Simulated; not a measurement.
# W3N: which structure is lowest, part 2 of 4

2 trial structures of W3N are relaxed, then compared.

DFT PBE, scalar-relativistic, plane waves, PAW.

## 4. The relaxation (candidate A)

input.yaml reads:

```yaml
crystal:
  lattice:
    - [5.4771697022, 0.0, 0.0]
    - [-2.7385848511, 4.743368103, 0.0]
    - [0.0, 0.0, 4.4515930027]
  atoms:
    - { symbol: W, position: [0.8372985807, 0.6745971615, 0.25] }
    - { symbol: W, position: [0.1627014193, 0.8372985807, 0.75] }
    - { symbol: W, position: [0.3254028385, 0.1627014193, 0.25] }
    - { symbol: W, position: [0.1627014193, 0.3254028385, 0.75] }
    - { symbol: W, position: [0.8372985807, 0.1627014193, 0.25] }
    - { symbol: W, position: [0.6745971615, 0.8372985807, 0.75] }
    - { symbol: "N", position: [0.3333333333, 0.6666666667, 0.25] }
    - { symbol: "N", position: [0.6666666667, 0.3333333333, 0.75] }
basis:
  ecutwfc: 420
kpoints:
  mp_grid: { grid: [12, 12, 8] }
hamiltonian:
  xc: pbe
scf:
  occupations: { method: gaussian, width: 0.1 }
output:
  forces: true
  stress: true
  eigenvalues: true
relax:
  adjacent_minimum: "off"
  f_tol: 0.01
  max_steps: 80
  cell: { stress_tol: 0.05 }
```

Run with:

```
$ dft run input.yaml --threads 1 --pin off --max-ram 2560MiB --backend cpu --events-out ev --progress --plain --runs-dir out
```

Standard output:

```text
Warning: RAYON_NUM_THREADS=1 ignored (pool sized by the plan → 1); use --threads N
Engine: dft, x86_64-unknown-linux-gnu
Pseudopotentials: kind: paw
Pseudopotential: W, paw, valence charge 14, recommended cutoff 420 eV (normal), W.paw
Pseudopotential: N, paw, valence charge 5, recommended cutoff 420 eV (normal), N.paw
Functional definition: PBE
  parameter kappa = 0.804
  parameter beta = 0.06672455060314922
  exchange = pbe_x(kappa = kappa, mu = beta*pi^2/3)
  correlation = pbe_c(beta = beta)
Crystal: 8 atoms, lattice volume = 115.653 Å³
Basis set: ecut = 420 eV, 2289 PW (Γ), exchange–correlation on 80×80×60 points (8 copies of the dense FFT grid, shifted against one another)
Bands: 57, of which v1, the nominal top of the filled ones, is band 47 counted from 1 (46 counted from 0)
Symmetry: 24 space group operations
Space group: P63/mmc (ITA 194), of the structure as read, at distance tolerance 4.9e-5 Å
k-points: 95 of 1152
Non-local potential: W, projectors of the file, l = 0: 3, l = 1: 2, l = 2: 2, l = 3: 1
Non-local potential: N, projectors of the file, l = 0: 2, l = 1: 2, l = 2: 1
PAW form: soft (Blöchl's): semilocal exchange-correlation on the pseudo side does not see the compensation charge
PAW one-centre angular grid: W, 590 points (default); XC on 64 Gauss nodes
PAW one-centre angular grid: N, 110 points (default); XC on 64 Gauss nodes
Initial density: superposition of atomic densities (neutral atoms: chi_scale 0, normalization atom), corrected by the library's trained network
Initial wavefunctions: pseudopotential atomic-orbital guess
Functional: x = pbe(κ = 0.804, μ = 0.2195149727645171), c = pbe(β = 0.06672455060314922)
SCF iter   1: F=—  HF=-63067.160767 eV  |F-HF|=—  |Δ(HF+E_count)|=         —  Δρ=1.90e-2  dr2=6.28e-1  ethr=1.77e-3  ⟨swp⟩=4.9  Hψ=20212  notcnv=0
preconditioner: auto → Kerker (q_TF=auto, 2.636 Å⁻¹)  [metal: Δε(μ)=0.036 eV  Ē_g=5.950 eV  σ=0.100 eV  W_gap=0.20  n_scr=26 (ndim 8)  ℏωp=23.4 eV  f_vac=0.000  D(μ)=2.72/eV (n_scr^D=20)]
SCF iter   2: F=—  HF=-63067.074859 eV  |F-HF|=—  |Δ(HF+E_count)|=   8.59e-2  Δρ=9.00e-3  dr2=1.46e-1  ethr=6.68e-4  ⟨swp⟩=1.5  Hψ=6347  notcnv=0  defer=100
SCF iter   3: F=—  HF=-63067.045426 eV  |F-HF|=—  |Δ(HF+E_count)|=   2.94e-2  Δρ=1.60e-3  dr2=3.33e-3  ethr=1.55e-4  ⟨swp⟩=2.0  Hψ=7021  notcnv=0  defer=100
SCF iter   4: F=—  HF=-63067.044673 eV  |F-HF|=—  |Δ(HF+E_count)|=   7.53e-4  Δρ=2.87e-4  dr2=9.18e-5  ethr=3.54e-6  ⟨swp⟩=2.0  Hψ=7203  notcnv=0  defer=100
SCF iter   5: F=—  HF=-63067.044788 eV  |F-HF|=—  |Δ(HF+E_count)|=   1.15e-4  Δρ=4.45e-5  dr2=2.35e-6  ethr=9.76e-8  ⟨swp⟩=2.3  Hψ=7399  notcnv=0  defer=236
SCF iter   6: F=-63067.044788 eV  HF=-63067.044788 eV  |F-HF|=3.93e-9  |Δ(HF+E_count)|=   7.86e-8  Δρ=5.44e-6  dr2=2.30e-8  ethr=1.06e-10  ⟨swp⟩=9.1  Hψ=25955  notcnv=0
SCF 1 converged in 6 iterations: F = -63067.044788 eV  dr2 = 2.30e-8
relax step   1: F+E_penalty+E_count = -63067.04478778 eV  Δ(F+E_penalty+E_count) = +0.000e0 eV  max|allowed force component| = 5.792e-2 eV/Å  Δτ_max = 0.0000 Å  P = -0.221 GPa  Ω = 115.653 Å³  (6 SCF iters, dr2 threshold 1.00e-7 eV, accepted)
Crystal: 8 atoms, lattice volume = 115.111 Å³
Initial density: handed on by an earlier stage of this run
Initial wavefunctions: those handed on with the density
iter 1 solved again at ethr=4.07e-6 eV; its pass at ethr=3.10e-3 eV (dr2=3.83e-3 eV) is discarded
SCF iter   1: F=—  HF=-63067.045995 eV  |F-HF|=—  |Δ(HF+E_count)|=         —  Δρ=1.50e-3  dr2=3.91e-3  ethr=4.07e-6  ⟨swp⟩=3.0  Hψ=23628  notcnv=0
preconditioner: auto → Kerker (q_TF=auto, 2.638 Å⁻¹)  [metal: Δε(μ)=0.007 eV  Ē_g=5.901 eV  σ=0.100 eV  W_gap=0.04  n_scr=26 (ndim 8)  ℏωp=23.5 eV  f_vac=0.000  D(μ)=3.25/eV (n_scr^D=20)]
SCF iter   2: F=—  HF=-63067.045396 eV  |F-HF|=—  |Δ(HF+E_count)|=   5.99e-4  Δρ=8.10e-4  dr2=1.22e-3  ethr=4.07e-6  ⟨swp⟩=1.3  Hψ=5463  notcnv=0
SCF iter   3: F=—  HF=-63067.045082 eV  |F-HF|=—  |Δ(HF+E_count)|=   3.13e-4  Δρ=9.70e-5  dr2=2.36e-5  ethr=1.30e-6  ⟨swp⟩=2.0  Hψ=7267  notcnv=0
SCF iter   4: F=—  HF=-63067.045195 eV  |F-HF|=—  |Δ(HF+E_count)|=   1.13e-4  Δρ=3.16e-5  dr2=6.80e-7  ethr=2.51e-8  ⟨swp⟩=2.0  Hψ=7406  notcnv=0
iter 5 did not close the SCF: its close was put off for the readings that it lacked (scf_convergence_deferred on its scf_iter line)
SCF iter   5: F=-63067.045195 eV  HF=-63067.045195 eV  |F-HF|=5.85e-9  |Δ(HF+E_count)|=   1.96e-8  Δρ=5.54e-6  dr2=2.72e-8  ethr=7.24e-10  ⟨swp⟩=2.0  Hψ=7522  notcnv=0
SCF iter   6: F=-63067.045195 eV  HF=-63067.045195 eV  |F-HF|=1.99e-9  |Δ(HF+E_count)|=   1.03e-9  Δρ=1.17e-6  dr2=2.94e-9  ethr=2.89e-11  ⟨swp⟩=2.2  Hψ=15946  notcnv=0
SCF 2 converged in 6 iterations: F = -63067.045195 eV  dr2 = 2.94e-9
relax step   2: F+E_penalty+E_count = -63067.04519523 eV  Δ(F+E_penalty+E_count) = -4.075e-4 eV  max|allowed force component| = 5.065e-2 eV/Å  Δτ_max = 0.0055 Å  P = +0.526 GPa  Ω = 115.111 Å³  energy of the carried Pulay correction = +6.901e-4 eV  (6 SCF iters, dr2 threshold 2.16e-7 eV, rejected (line search))
Crystal: 8 atoms, lattice volume = 115.459 Å³
iter 1 solved again at ethr=8.86e-7 eV; its pass at ethr=3.10e-3 eV (dr2=8.33e-4 eV) is discarded
SCF iter   1: F=—  HF=-63067.045794 eV  |F-HF|=—  |Δ(HF+E_count)|=         —  Δρ=7.27e-4  dr2=8.21e-4  ethr=8.86e-7  ⟨swp⟩=2.1  Hψ=23076  notcnv=0
preconditioner: auto → Kerker (q_TF=auto, 2.636 Å⁻¹)  [metal: Δε(μ)=0.016 eV  Ē_g=5.893 eV  σ=0.100 eV  W_gap=0.09  n_scr=26 (ndim 8)  ℏωp=23.4 eV  f_vac=0.000  D(μ)=3.17/eV (n_scr^D=20)]
SCF iter   2: F=—  HF=-63067.045669 eV  |F-HF|=—  |Δ(HF+E_count)|=   1.25e-4  Δρ=3.92e-4  dr2=2.49e-4  ethr=8.73e-7  ⟨swp⟩=1.3  Hψ=5463  notcnv=0
SCF iter   3: F=—  HF=-63067.045607 eV  |F-HF|=—  |Δ(HF+E_count)|=   6.24e-5  Δρ=4.89e-5  dr2=5.03e-6  ethr=2.65e-7  ⟨swp⟩=2.0  Hψ=7240  notcnv=0
SCF iter   4: F=—  HF=-63067.045722 eV  |F-HF|=—  |Δ(HF+E_count)|=   1.16e-4  Δρ=1.47e-5  dr2=1.23e-7  ethr=5.35e-9  ⟨swp⟩=2.0  Hψ=7392  notcnv=0
SCF iter   5: F=—  HF=-63067.045722 eV  |F-HF|=—  |Δ(HF+E_count)|=   4.57e-9  Δρ=2.26e-6  dr2=5.26e-9  ethr=1.31e-10  ⟨swp⟩=2.0  Hψ=7305  notcnv=0
SCF iter   6: F=—  HF=-63067.045722 eV  |F-HF|=—  |Δ(HF+E_count)|=  1.09e-10  Δρ=4.49e-7  dr2=2.96e-10  ethr=5.60e-12  ⟨swp⟩=2.0  Hψ=8264  notcnv=0
SCF iter   7: F=-63067.045722 eV  HF=-63067.045722 eV  |F-HF|=7.28e-12  |Δ(HF+E_count)|=  1.46e-11  Δρ=5.82e-8  dr2=2.54e-12  ethr=1.00e-12  ⟨swp⟩=4.7  Hψ=17444  notcnv=0
SCF 3 converged in 7 iterations: F = -63067.045722 eV  dr2 = 2.54e-12
relax step   3: F+E_penalty+E_count = -63067.04572228 eV  Δ(F+E_penalty+E_count) = -9.345e-4 eV  max|allowed force component| = 3.188e-3 eV/Å  Δτ_max = 0.0028 Å  P = -0.028 GPa  Ω = 115.459 Å³  energy of the carried Pulay correction = +2.463e-4 eV  (7 SCF iters, accepted)
Initial wavefunctions: pseudopotential atomic-orbital guess (no wavefunctions were taken with the density)
iter 1 solved again at ethr=8.82e-9 eV; its pass at ethr=3.10e-3 eV (dr2=8.29e-6 eV) is discarded
SCF iter   1: F=—  HF=-63067.045382 eV  |F-HF|=—  |Δ(HF+E_count)|=         —  Δρ=7.15e-6  dr2=1.02e-8  ethr=8.82e-9  ⟨swp⟩=4.1  Hψ=36645  notcnv=0
preconditioner: auto → Kerker (q_TF=auto, 2.636 Å⁻¹)  [metal: Δε(μ)=0.013 eV  Ē_g=5.891 eV  σ=0.100 eV  W_gap=0.07  n_scr=26 (ndim 8)  ℏωp=23.4 eV  f_vac=0.000  D(μ)=3.18/eV (n_scr^D=20)]
SCF iter   2: F=—  HF=-63067.045498 eV  |F-HF|=—  |Δ(HF+E_count)|=   1.16e-4  Δρ=3.63e-6  dr2=2.03e-9  ethr=1.09e-11  ⟨swp⟩=3.0  Hψ=10738  notcnv=0
iter 3 did not close the SCF: its close was put off for the readings that it lacked (scf_convergence_deferred on its scf_iter line)
SCF iter   3: F=-63067.045498 eV  HF=-63067.045498 eV  |F-HF|=7.28e-11  |Δ(HF+E_count)|=   4.75e-9  Δρ=5.48e-7  dr2=7.05e-11  ethr=2.16e-12  ⟨swp⟩=2.0  Hψ=7593  notcnv=0
iter 4 did not close the SCF: its close was put off for the readings that it lacked (scf_convergence_deferred on its scf_iter line)
SCF iter   4: F=-63067.045498 eV  HF=-63067.045498 eV  |F-HF|=2.18e-11  |Δ(HF+E_count)|=  5.82e-11  Δρ=1.07e-7  dr2=3.88e-12  ethr=1.00e-12  ⟨swp⟩=1.0  Hψ=5415  notcnv=0
iter 5 did not close the SCF: its close was put off for the readings that it lacked (scf_convergence_deferred on its scf_iter line)
SCF iter   5: F=-63067.045498 eV  HF=-63067.045498 eV  |F-HF|=5.09e-11  |Δ(HF+E_count)|=  5.09e-11  Δρ=2.40e-8  dr2=3.51e-13  ethr=1.00e-12  ⟨swp⟩=1.0  Hψ=5415  notcnv=0
iter 6 did not close the SCF: its close was put off for the readings that it lacked (scf_convergence_deferred on its scf_iter line)
SCF iter   6: F=-63067.045498 eV  HF=-63067.045498 eV  |F-HF|=2.91e-11  |Δ(HF+E_count)|=  2.91e-11  Δρ=3.86e-9  dr2=1.19e-14  ethr=1.00e-12  ⟨swp⟩=1.0  Hψ=5415  notcnv=0
SCF iter   7: F=-63067.045498 eV  HF=-63067.045498 eV  |F-HF|=2.18e-11  |Δ(HF+E_count)|=  3.64e-11  Δρ=1.15e-9  dr2=1.29e-15  ethr=1.00e-12  ⟨swp⟩=1.2  Hψ=11332  notcnv=0
SCF 4 converged in 7 iterations: F = -63067.045498 eV  dr2 = 1.29e-15
relax step   4: F+E_penalty+E_count = -63067.04549792 eV  Δ(F+E_penalty+E_count) = +2.244e-4 eV  max|allowed force component| = 3.186e-3 eV/Å  Δτ_max = 0.0000 Å  P = -0.031 GPa  Ω = 115.459 Å³  stress off target by 4.60e-2 GPa  SCF on the basis re-selected at this cell (its energy is not comparable with the rows above)  (7 SCF iters)
basis re-selected at this cell: Δ(F+E_penalty+E_count) = +2.244e-4 eV, ΔP = -0.002 GPa vs the last step (what re-selecting the basis moved, of the pressure what is left beyond the Pulay correction that the steps carried, after the strain that the cell walked since its last selection, with what the two solves' SCF thresholds leave and, on support functions, any second-order correction that the steps lacked; it is no measure of the basis error at this ecutwfc). This SCF's stress stands 4.60e-2 GPa from its target on what of the cell is left free (relax.cell.stress_tol is 5.00e-2 GPa) and its largest allowed force component is 3.19e-3 eV/Å (relax.f_tol is 1.00e-2 eV/Å): within both
SCF converged after 7 iterations
Free energy (F): -63067.045498 eV
Harris-Foulkes:  -63067.045498 eV  (|F-HF|=2.18e-11)
Internal energy: -63067.029587 eV  (E = F + TS)
E sigma→0 (E₀):  -63067.037542 eV
Entropy (-TS):   -0.015911 eV (-1.989 meV/atom)
Fermi energy:    19.696975 eV
--- Per-component energies (eV) ---
  E_band       = -607.058045
  E_kinetic    = 2941.976241
  E_local      = -4467.323378  (includes V_loc(G=0)·N_el)
  E_nonlocal   = 107.864612
  E_hartree    = 1586.428486
  E_xc         = -1715.113523
  E_vxc        = -1576.927921  (∫ρ·V_xc dr)
  E_paw        = -51627.635965  (= ΣΔE_a)
  E_vpaw       = -785.504366  (= ΣTr[D̂ρ^β])
  E_aug_tail   = -0.000204  (compensation charges beyond the density's cutoff)
  E_ewald      = -9893.225856
  E_smearing   = -0.015911  (= −TS)
  E_closure    = 0.000000  (closes the sum)
  Σ components = -63067.045498   (vs F -63067.045498, Δ=0.00e0)
--- Forces (eV/Å), atoms counted from 1 ---
  atom   1  W     -0.00000000     0.00318618    -0.00000000
  atom   2  W     -0.00275931     0.00159309    -0.00000000
  atom   3  W     -0.00275931    -0.00159309     0.00000000
  atom   4  W      0.00000000    -0.00318618     0.00000000
  atom   5  W      0.00275931    -0.00159309     0.00000000
  atom   6  W      0.00275931     0.00159309    -0.00000000
  atom   7  N      0.00000000     0.00000000     0.00000000
  atom   8  N     -0.00000000    -0.00000000    -0.00000000
  max |Σ_I F_I| component: 9.54e-18 eV/Å
--- Stress (GPa, compression-positive) ---
       -0.045961      -0.000000      -0.000000
       -0.000000      -0.045961      -0.000000
       -0.000000      -0.000000       0.000052
  P = ⅓ Tr σ = -0.0306 GPa (-0.306 kbar)
--- Band table (eV; the first three rows and the last of 95) ---
  k-point 0: bands = ["-54.3491", "-54.2199", "-54.2199", "-54.2121", "-54.1527", "-54.1527", "-19.3637", "-19.2125", "-19.0647", "-18.8975", "-18.8975", "-18.8101", "-18.8101", "-18.7459", "-18.7459", "-18.4510", "-18.1435", "-18.1435", "-18.0499", "-18.0128", "-18.0128", "-18.0022", "-18.0022", "-17.9598", "4.8886", "5.4638", "12.8572", "13.5207", "14.3937", "14.5263", "14.5263", "15.0135", "15.0135", "15.4517", "15.4517", "15.5897", "15.8361", "16.5962", "16.5962", "17.0181", "17.4107", "17.4107", "18.3352", "18.3592", "18.6686", "18.6686", "19.5107", "20.1900", "20.1900", "21.7557", "21.7557", "21.8945", "21.8945", "22.2866", "22.2866", "22.4357", "22.6592"]
  k-point 1: bands = ["-54.3439", "-54.2173", "-54.2173", "-54.2173", "-54.1553", "-54.1553", "-19.3591", "-19.2272", "-19.0159", "-18.9777", "-18.9777", "-18.8439", "-18.8439", "-18.6361", "-18.6361", "-18.4363", "-18.1400", "-18.1400", "-18.0657", "-18.0141", "-18.0141", "-18.0033", "-17.9966", "-17.9966", "4.9384", "5.4527", "12.6656", "13.7081", "14.2352", "14.5938", "14.5938", "14.9809", "14.9809", "15.5262", "15.5262", "15.6444", "16.2588", "16.3317", "16.3317", "16.7973", "17.5263", "17.5263", "18.5332", "18.5724", "18.5847", "18.5847", "19.2591", "20.4715", "20.4715", "21.4176", "21.4176", "21.6692", "21.6692", "21.7618", "21.9826", "21.9826", "22.8604"]
  k-point 2: bands = ["-54.3292", "-54.2323", "-54.2101", "-54.2101", "-54.1626", "-54.1626", "-19.3460", "-19.2525", "-19.0621", "-19.0621", "-18.9250", "-18.9250", "-18.8928", "-18.4688", "-18.4688", "-18.3940", "-18.1367", "-18.1367", "-18.1258", "-18.1105", "-18.0172", "-18.0172", "-17.9905", "-17.9905", "5.0629", "5.4241", "12.3702", "13.6914", "14.3310", "14.7648", "14.7648", "14.9051", "14.9051", "15.7545", "15.7545", "15.8796", "15.9750", "15.9750", "16.5899", "17.0952", "17.5049", "17.5049", "18.1562", "18.1562", "18.5345", "18.7630", "19.0483", "21.0075", "21.0075", "21.1440", "21.2251", "21.2251", "21.3345", "21.3345", "21.9741", "21.9741", "23.1674"]
  k-point 94: bands = ["-54.2463", "-54.2463", "-54.2213", "-54.2213", "-54.1863", "-54.1863", "-19.0190", "-19.0190", "-18.9851", "-18.9851", "-18.9757", "-18.9757", "-18.4821", "-18.4821", "-18.4735", "-18.4735", "-18.3258", "-18.3258", "-18.2445", "-18.2445", "-18.1065", "-18.1065", "-18.1064", "-18.1064", "5.5380", "5.5380", "13.0991", "13.0991", "14.1701", "14.1701", "14.8215", "14.8215", "15.1640", "15.1640", "16.4143", "16.4143", "16.7302", "16.7302", "17.1109", "17.1109", "17.9865", "17.9865", "18.9169", "18.9169", "19.2244", "19.2244", "19.8424", "19.8424", "20.6582", "20.6582", "20.8471", "20.8471", "21.1353", "21.1353", "22.0111", "22.0111", "22.0328"]
--- Relaxed structure (3 steps of the walk, 2 accepted, 1 SCFs on fresh bases) ---
  F+E_penalty+E_count = -63067.04549792 eV   max|allowed force component| = 3.186e-3 eV/Å   (the final SCF, on the basis selected at the relaxed cell)
  cell:  # Å, volume = 115.4594 Å³
    - [5.471852376062003, -3.6084936054728066e-34, -1.4433974421891226e-34]
    - [-2.7359261880310015, 4.738763163427936, -6.205185651386235e-20]
    - [-1.1731274185543548e-34, -5.823490909098759e-20, 4.452767481612953]
  atoms:
    - { symbol: W, position: [0.8370039087128966, 0.6740078174257933, 0.25] }
    - { symbol: W, position: [0.1629960912871034, 0.8370039087128966, 0.75] }
    - { symbol: W, position: [0.3259921825742068, 0.1629960912871034, 0.25] }
    - { symbol: W, position: [0.1629960912871034, 0.3259921825742068, 0.75] }
    - { symbol: W, position: [0.8370039087128965, 0.1629960912871034, 0.25] }
    - { symbol: W, position: [0.6740078174257932, 0.8370039087128966, 0.75] }
    - { symbol: N, position: [0.3333333333333333, 0.6666666666666667, 0.25] }
    - { symbol: N, position: [0.6666666666666667, 0.33333333333333337, 0.75] }
```

Wall time 71 s (1 thread of Intel Xeon 6975P-C (Granite Rapids), shared host); peak memory 0.72 GiB.

Step by step:

| step | E - E(step 1) (eV/cell) | largest force component (eV/Å) | pressure (GPa) | volume (Å³) |
| --- | --- | --- | --- | --- |
| 1 | 0.0000 | 0.0579 | -0.22 | 115.65 |
| 2 | -0.0004 | 0.0506 | 0.53 | 115.11 |
| 3 | -0.0009 | 0.0032 | -0.03 | 115.46 |
| 4 | -0.0007 | 0.0032 | -0.03 | 115.46 |

Step 1 is the start. Step 4 repeats the geometry before it on a plane-wave basis chosen anew for that cell, so its energy need not be comparable with the rows above. Step 2 was tried and not accepted.

|  | before | after | change |
| --- | --- | --- | --- |
| a (Å) | 5.477 | 5.472 | -0.1 % |
| b (Å) | 5.477 | 5.472 | -0.1 % |
| c (Å) | 4.452 | 4.453 | 0.0 % |
| volume (Å³/atom) | 14.46 | 14.43 | -0.2 % |
| shortest distance (Å) | 2.673 | 2.676 | +0.1 % |
| space group (0.01 Å) | P6_3/mmc | P6_3/mmc | same |

Forces and stress were held to the start's 24 operations: a distortion of lower symmetry was not tested.

## 5. Variant: occupations.method methfessel_paxton, occupations.width 0.2

input.yaml reads:

```yaml
crystal:
  lattice:
    - [5.4718523761, 0.0, 0.0]
    - [-2.735926188, 4.7387631634, 0.0]
    - [0.0, 0.0, 4.4527674816]
  atoms:
    - { symbol: W, position: [0.8370039087, 0.6740078174, 0.25] }
    - { symbol: W, position: [0.1629960913, 0.8370039087, 0.75] }
    - { symbol: W, position: [0.3259921826, 0.1629960913, 0.25] }
    - { symbol: W, position: [0.1629960913, 0.3259921826, 0.75] }
    - { symbol: W, position: [0.8370039087, 0.1629960913, 0.25] }
    - { symbol: W, position: [0.6740078174, 0.8370039087, 0.75] }
    - { symbol: "N", position: [0.3333333333, 0.6666666667, 0.25] }
    - { symbol: "N", position: [0.6666666667, 0.3333333333, 0.75] }
basis:
  ecutwfc: 420
kpoints:
  mp_grid: { grid: [12, 12, 8] }
hamiltonian:
  xc: pbe
scf:
  occupations: { method: methfessel_paxton, width: 0.2 }
output:
  forces: true
  eigenvalues: true
  stress: true
```

Run with:

```
$ dft run input.yaml --threads 1 --pin off --max-ram 2560MiB --backend cpu --events-out ev --progress --plain --runs-dir out
```

Standard output, shortened:

```text
Warning: RAYON_NUM_THREADS=1 ignored (pool sized by the plan → 1); use --threads N
[...]
Pseudopotentials: kind: paw
Pseudopotential: W, paw, valence charge 14, recommended cutoff 420 eV (normal), W.paw
Pseudopotential: N, paw, valence charge 5, recommended cutoff 420 eV (normal), N.paw
Functional definition: PBE
[...]
Crystal: 8 atoms, lattice volume = 115.459 Å³
[...]
  atom   5  W      0.00347318    -0.00200524     0.00000000
  atom   6  W      0.00347318     0.00200524    -0.00000000
  atom   7  N      0.00000000    -0.00000000     0.00000000
  atom   8  N     -0.00000000     0.00000000    -0.00000000
[...]
--- Stress (GPa, compression-positive) ---
       -0.083055       0.000000      -0.000000
        0.000000      -0.083055      -0.000000
       -0.000000      -0.000000       0.021733
  P = ⅓ Tr σ = -0.0481 GPa (-0.481 kbar)
--- Band table (eV; the first three rows and the last of 95) ---
[...]
```

Wall time 14 s (1 thread of Intel Xeon 6975P-C (Granite Rapids), shared host); peak memory 0.68 GiB.

| run | ending | energy change | pressure (GPa) | gap (eV) | force (eV/Å) | cycles | time |
| --- | --- | --- | --- | --- | --- | --- | --- |
| step 4 | converged | 0 | 0.0 | 0.00 | 0.00 | - | 71 s |
| variant | converged | +0.1 meV/atom (σ→0) | 0.0 | 0.00 | 0.00 | 6 | 14 s |

Changing the smearing leaves the energy as it was (+0.1 meV/atom).

## 6. Candidate B: Cu3Au (L1_2) type (Pm-3m, No. 221)

Symmetry: Pm-3m, No. 221, cubic system. The conventional cell has a = 3.776 Å, b = 3.776 Å, c = 3.776 Å, α = 90.00°, β = 90.00°, γ = 90.00°. Around W (site symmetry 4/mmm) lie 8 W at 2.67 Å and 4 N at 2.67 Å. N (site symmetry m-3m) is surrounded by 12 W at 2.67 Å.

```xyz
4
Lattice="3.7762 0.0000 0.0000 0.0000 3.7762 0.0000 0.0000 0.0000 3.7762" Properties=species:S:1:pos:R:3 pbc="T T T"
W     0.0000    1.8881    1.8881
W     1.8881    0.0000    1.8881
W     1.8881    1.8881    0.0000
N     0.0000    0.0000    0.0000
```

## 7. Quick check of gap, pressure and forces (candidate B)

input.yaml reads:

```yaml
crystal:
  lattice:
    - [3.7761535285, 0.0, 0.0]
    - [0.0, 3.7761535285, 0.0]
    - [0.0, 0.0, 3.7761535285]
  atoms:
    - { symbol: W, position: [0.0, 0.5, 0.5] }
    - { symbol: W, position: [0.5, 0.0, 0.5] }
    - { symbol: W, position: [0.5, 0.5, 0.0] }
    - { symbol: "N", position: [0.0, 0.0, 0.0] }
basis:
  ecutwfc: 420
kpoints:
  mp_grid: { grid: [6, 6, 6] }
hamiltonian:
  xc: pbe
scf:
  occupations: { method: gaussian, width: 0.1 }
  lower_state_search: "off"
output:
  forces: true
  stress: true
  eigenvalues: true
```

Run with:

```
$ dft run input.yaml --threads 1 --pin off --max-ram 2560MiB --backend cpu --events-out ev --progress --plain --runs-dir out
```

Standard output, shortened:

```text
Warning: RAYON_NUM_THREADS=1 ignored (pool sized by the plan → 1); use --threads N
[...]
Pseudopotentials: kind: paw
Pseudopotential: W, paw, valence charge 14, recommended cutoff 420 eV (normal), W.paw
Pseudopotential: N, paw, valence charge 5, recommended cutoff 420 eV (normal), N.paw
Functional definition: PBE
[...]
Crystal: 4 atoms, lattice volume = 53.845 Å³
[...]
--- Forces (eV/Å), atoms counted from 1 ---
  atom   1  W      0.00000000     0.00000000     0.00000000
  atom   2  W      0.00000000    -0.00000000    -0.00000000
  atom   3  W      0.00000000     0.00000000     0.00000000
  atom   4  N     -0.00000000     0.00000000     0.00000000
[...]
--- Stress (GPa, compression-positive) ---
       20.220416       0.000000      -0.000000
        0.000000      20.220416       0.000000
        0.000000       0.000000      20.220416
  P = ⅓ Tr σ = 20.2204 GPa (202.204 kbar)
--- Band table (eV; the first three rows and the last of 20) ---
[...]
```

It took 0.89 s on 1 thread of Intel Xeon 6975P-C (Granite Rapids), shared host; peak memory 0.34 GiB.

From the probe: pressure 20.2 GPa, largest force 0.00 eV/Å, gap on this mesh none (metal). With stress or forces this large, a rough relaxation on a coarse mesh goes ahead of the careful one.

[end of part 2 of 4]
